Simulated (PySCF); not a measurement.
# CO3Yb (Yb(CO3)): the cost of one run

Method: PBE0, Yb lcecp-0-SVP with ECP60, O def2-SVP, C def2-SVP; scalar-relativistic core potentials, no spin–orbit coupling; program: PySCF 2.14.0.

1 further run of the same task is left out (for a known fault of the program).

## (1) The system as given

5 atoms, charge 0, spin multiplicity 1.

Bond lengths: Yb1–O2 2.558 Å, Yb1–O3 2.558 Å, Yb1–C4 2.989 Å, O2–C4 1.293 Å, O3–C4 1.293 Å, C4–O5 1.250 Å. Angles: O2–Yb1–O3 50.9°, O2–Yb1–C4 25.5°, O3–Yb1–C4 25.5°, Yb1–O2–C4 96.2°, Yb1–O3–C4 96.2°, Yb1–C4–O2 58.3°, Yb1–C4–O3 58.3°, Yb1–C4–O5 180.0°, O2–C4–O3 116.6°, O2–C4–O5 121.7°, O3–C4–O5 121.7°.

Geometry (Å):

```mol
CO3Yb
  3D, bonds by distance, orders not assigned

  5  6  0  0  0  0  0  0  0  0999 V2000
    0.0000    0.0000    0.0000 Yb  0  0
    1.1000    0.0000    2.3089 O   0  0
   -1.1000    0.0000    2.3089 O   0  0
    0.0000    0.0000    2.9889 C   0  0
    0.0000    0.0000    4.2389 O   0  0
  1  2  8  0
  1  3  8  0
  1  4  8  0
  2  4  8  0
  3  4  8  0
  4  5  8  0
M  END
```

Formal oxidation states: Yb +2. Each metal's 14 4f electrons lie in its core potential, so multiplicities, spins and levels count the valence alone.

## (2) SCF at the start, singlet

File run.py (the lines that set the calculation):

```python
mol = gto.M(atom='''
Yb     0.00000     0.00000     0.00000
O      1.10000     0.00000     2.30890
O     -1.10000     0.00000     2.30890
C      0.00000     0.00000     2.98890
O      0.00000     0.00000     4.23890''',
    basis={'Yb': 'lcecp-0-SVP', 'O': 'def2-SVP', 'C': 'def2-SVP'},
    ecp={'Yb': 'lcecp-0-SVP'},
    charge=0, spin=0)
mf = dft.RKS(mol, xc='PBE0')
mf.grids.atom_grid = (50, 194)  # f atoms: unpruned, at least (60, 302)
mf = mf.density_fit()  # fitting sets: Yb AutoAux, O def2-universal-JKFIT, C def2-universal-JKFIT
mf.conv_tol = 1e-08; mf.max_cycle = 55
mf.kernel(dm0)  # dm0: free metal ions and neutral atoms
```

Started as:

```bash
$ OMP_NUM_THREADS=2 python run.py
```

What time and memory should one allow on 2 threads of Arm Neoverse V2, shared host?

About 2.6 s, with a peak of 0.43 GiB.
